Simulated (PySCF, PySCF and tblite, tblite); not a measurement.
# C₄H₁₀S₂Si: a path driven as ring inversion, and NMR exchange, part 3 of 3

PySCF and tblite. Atoms count from 0. The steps go on from the part before.

## 18. Single-point energy, minimum 1: HSE06/pcSseg-1 in water

The job: settings as JSON, then the geometry in Å.

```
{"job": {"kind": "sp", "xc": "HSE06", "basis": "pcSseg-1", "solvent": "water", "pop": false}, "charge": 0, "multiplicity": 1}
Si    -2.338159     1.137710     0.773490
C     -1.300307     0.038239    -0.390455
C      0.010512    -0.419584     0.221724
C      0.774690    -1.359933    -0.695049
S      2.473451    -1.512766    -0.076690
C      2.659733     0.281853    -0.030159
S      1.107647     1.019878     0.589418
H     -3.592911     1.424236     0.077497
H     -2.599423     0.379513     1.998373
H     -1.611484     2.367754     1.069068
H     -1.087399     0.573695    -1.317833
H     -1.873439    -0.851093    -0.664260
H     -0.164850    -0.908718     1.184293
H      0.331400    -2.354266    -0.702646
H      0.814631    -0.968800    -1.714264
H      2.858132     0.657158    -1.034262
H      3.470048     0.545613     0.643967
```

Log:

```text
coarse grid: 15416 points
cycle   1  E = -1243.6401822017  dE =  6.115e-01  |g| = 3.042e-01  |ddm| = 3.850e+00
cycle   2  E = -1243.6378767696  dE =  2.305e-03  |g| = 3.229e-01  |ddm| = 6.681e-01
cycle   3  E = -1243.6649426153  dE = -2.707e-02  |g| = 5.561e-02  |ddm| = 3.561e-01
cycle   4  E = -1243.6656489434  dE = -7.063e-04  |g| = 2.500e-02  |ddm| = 9.409e-02
cycle   5  E = -1243.6657965941  dE = -1.477e-04  |g| = 5.888e-03  |ddm| = 3.018e-02
cycle   6  E = -1243.6658051380  dE = -8.544e-06  |g| = 1.759e-03  |ddm| = 6.790e-03
final grid: 133976 points
cycle   7  E = -1243.7201382422  dE = -4.084e-05  |g| = 7.664e-03  |ddm| = 3.106e-02
cycle   8  E = -1243.7201278778  dE =  1.036e-05  |g| = 9.236e-03  |ddm| = 1.358e-02
cycle   9  E = -1243.7201485457  dE = -2.067e-05  |g| = 1.177e-03  |ddm| = 9.108e-03
cycle  10  E = -1243.7201488088  dE = -2.631e-07  |g| = 3.213e-04  |ddm| = 1.383e-03
cycle  11  E = -1243.7201488337  dE = -2.484e-08  |g| = 3.967e-05  |ddm| = 3.034e-04
cycle  12  E = -1243.7201488340  dE = -3.047e-10  |g| = 1.764e-05  |ddm| = 5.109e-05
converged SCF energy = -1243.7201488340
```

Wall time 13 s (1 thread of Arm Neoverse V2, shared host); peak memory 0.89 GiB.

In short: HOMO -6.23 eV, LUMO -0.46 eV; dipole 2.37 D.

**Single-point energy, saddle of leg 2: HSE06/pcSseg-1 in water**

The job: settings as JSON, then the geometry in Å.

```
{"job": {"kind": "sp", "xc": "HSE06", "basis": "pcSseg-1", "solvent": "water", "pop": false}, "charge": 0, "multiplicity": 1}
Si    -2.288781     1.153792     0.807790
C     -1.377976    -0.037883    -0.372000
C      0.028277    -0.373702     0.084061
C      0.741551    -1.331462    -0.850195
S      2.452609    -1.505863    -0.265118
C      2.676460     0.261106     0.130705
S      1.076819     1.133426     0.129415
H     -3.670722     1.244054     0.335871
H     -2.250528     0.576423     2.153047
H     -1.640884     2.461071     0.785436
H     -1.329871     0.393932    -1.373235
H     -1.935885    -0.973167    -0.457435
H      0.018272    -0.784593     1.098435
H      0.295865    -2.325189    -0.833067
H      0.752551    -0.949619    -1.873011
H      3.315894     0.729409    -0.616066
H      3.136347     0.328267     1.115367
```

Log:

```text
coarse grid: 15416 points
cycle   1  E = -1243.6408548899  dE =  6.062e-01  |g| = 3.009e-01  |ddm| = 3.855e+00
cycle   2  E = -1243.6390482298  dE =  1.807e-03  |g| = 3.164e-01  |ddm| = 6.498e-01
cycle   3  E = -1243.6648858710  dE = -2.584e-02  |g| = 5.649e-02  |ddm| = 3.479e-01
cycle   4  E = -1243.6656154089  dE = -7.295e-04  |g| = 2.536e-02  |ddm| = 9.381e-02
cycle   5  E = -1243.6657696568  dE = -1.542e-04  |g| = 5.820e-03  |ddm| = 3.014e-02
cycle   6  E = -1243.6657772929  dE = -7.636e-06  |g| = 1.740e-03  |ddm| = 6.834e-03
final grid: 133976 points
cycle   7  E = -1243.7200198040  dE = -3.770e-05  |g| = 7.667e-03  |ddm| = 3.083e-02
cycle   8  E = -1243.7200097525  dE =  1.005e-05  |g| = 9.155e-03  |ddm| = 1.349e-02
cycle   9  E = -1243.7200300162  dE = -2.026e-05  |g| = 1.160e-03  |ddm| = 8.964e-03
cycle  10  E = -1243.7200303218  dE = -3.056e-07  |g| = 3.208e-04  |ddm| = 1.356e-03
cycle  11  E = -1243.7200303466  dE = -2.478e-08  |g| = 3.710e-05  |ddm| = 2.981e-04
cycle  12  E = -1243.7200303469  dE = -2.631e-10  |g| = 1.671e-05  |ddm| = 4.856e-05
converged SCF energy = -1243.7200303469
```

Wall time 13 s (1 thread of Arm Neoverse V2, shared host); peak memory 0.9 GiB.

Key values: HOMO -6.12 eV, LUMO -0.55 eV; dipole 1.72 D.

## 19. Second level: HSE06/pcSseg-1 + D3(BJ), IEF-PCM water

The job: settings as JSON, then the geometry in Å.

```
{"job": {"smiles": "[SiH3]CC1CSCS1", "charge": 0, "mult": 1, "motion": "ring", "what": "5-membered ring", "atoms": [2, 3, 4, 5, 6], "ring": [2, 3, 4, 5, 6], "study": "path", "level": {"kind": "nmr", "xc": "HSE06", "basis": "pcSseg-1", "solvent": "water", "wide": true}, "fields": [60, 400, 900], "first": 1, "seed": 465, "kind": "pathvar"}, "charge": 0, "multiplicity": 1}
Si    -1.841692     1.362961     0.632379
C     -1.052690     0.033399    -0.486524
C     -0.128640    -0.900337     0.272897
C      0.800609    -1.696526    -0.624839
S      2.064043    -0.563871    -1.300857
C      2.039978     0.626663     0.090576
S      0.979576     0.000666     1.414902
H     -3.008071     1.875257    -0.087703
H     -2.240715     0.740168     1.892697
H     -0.895418     2.452029     0.868512
H     -0.492925     0.513426    -1.291939
H     -1.826285    -0.569204    -0.967033
H     -0.704297    -1.574005     0.912527
H      1.315000    -2.482046    -0.068906
H      0.274944    -2.131743    -1.473930
H      1.661541     1.580476    -0.275589
H      3.048043     0.744717     0.481441
```

Log:

```text
stationary points (kcal/mol above the start)
  n  kind          group   xTB      DFT    lowest mode
  0  minimum      C1       0.00     0.00      53.5
  1  saddle       C1       2.31     3.29     -54.0
  2  intermediate C1       0.86     0.85      49.0
  3  saddle       C1       1.24     0.94     -62.1
  4  minimum      C1       0.93     0.70      52.1

GFN2-xTB energies: T/K, barrier G, reaction G (kcal/mol), k forward, k back (1/s)
 150.00     2.33     0.65   1.23e+09   1.08e+10
 200.00     2.42     0.60   9.19e+09   4.19e+10
 250.00     2.51     0.56   3.11e+10   9.53e+10
 298.15     2.61     0.51   6.88e+10   1.62e+11
 350.00     2.73     0.46   1.27e+11   2.45e+11
 400.00     2.85     0.41   1.97e+11   3.31e+11
 500.00     3.11     0.32   3.68e+11   5.06e+11

B3LYP/pcSseg-1 + D3(BJ), IEF-PCM water energies: T/K, barrier G, reaction G (kcal/mol), k forward, k back (1/s)
 150.00     3.22     0.19   6.39e+07    1.2e+08
 200.00     3.30     0.14   1.03e+09   1.47e+09
 250.00     3.40     0.10   5.58e+09   6.76e+09
 298.15     3.50     0.05   1.69e+10   1.83e+10
 350.00     3.61    -0.00   3.98e+10   3.96e+10
 400.00     3.73    -0.05   7.39e+10   6.95e+10
 500.00     4.00    -0.14   1.77e+11   1.53e+11

HSE06/pcSseg-1 + D3(BJ), IEF-PCM water energies: T/K, barrier G, reaction G (kcal/mol), k forward, k back (1/s)
 150.00     3.32     0.43   4.61e+07   1.92e+08
 200.00     3.40     0.38   8.04e+08   2.09e+09
 250.00     3.49     0.33   4.58e+09   8.94e+09
 298.15     3.59     0.29   1.43e+10   2.31e+10
 350.00     3.71     0.24   3.44e+10   4.83e+10
 400.00     3.83     0.19    6.5e+10   8.23e+10
 500.00     4.09     0.09   1.59e+11   1.75e+11
```

Run time: 3.6 min. Hardware: 1 thread of Arm Neoverse V2, shared host; peak memory 1.2 GiB. This counts the runs that the step sums up.

Barriers by level (kcal/mol; entropies in cal/(mol K)). Zero-point and thermal terms come from xTB in every row. ΔG‡ leaves symmetry out; the rate counts one path and all 2 saddles; effective ΔG‡, where given, is the barrier that would give that rate by Eyring's equation alone:

```
                                 level   ΔE‡  with zero-point   ΔH‡   ΔS‡  ΔG‡ (298 K)  ΔE of reaction  k at 298 K (1/s)  effective ΔG‡
                              GFN2-xTB  2.31             2.19  1.74  -2.9         2.61            0.93           6.9e+10           2.67
B3LYP/pcSseg-1 + D3(BJ), IEF-PCM water  3.20             3.07  2.62  -2.9         3.50            0.47           1.7e+10           3.50
HSE06/pcSseg-1 + D3(BJ), IEF-PCM water  3.29             3.17  2.72  -2.9         3.59            0.70           1.4e+10           3.60
```

## 20. Results

This closing draws on all 3 parts.

| quantity | value |
| --- | --- |
| barrier (B3LYP/pcSseg-1 + D3(BJ), IEF-PCM water) | ΔE‡ 3.2, ΔG‡(298 K) 3.5 kcal/mol |
| barrier (GFN2-xTB) | ΔE‡ 2.3 kcal/mol |
| rate at 298 K | 1.7e+10 s⁻¹ |
| end of the path | 0.5 kcal/mol from the start |

The barrier is 3.2 kcal/mol at the DFT level (xTB: 2.3); with thermal terms and the count of paths the DFT value gives a rate of 1.7e+10 s⁻¹ at 298 K. An error of 1.4 kcal/mol changes that rate tenfold.
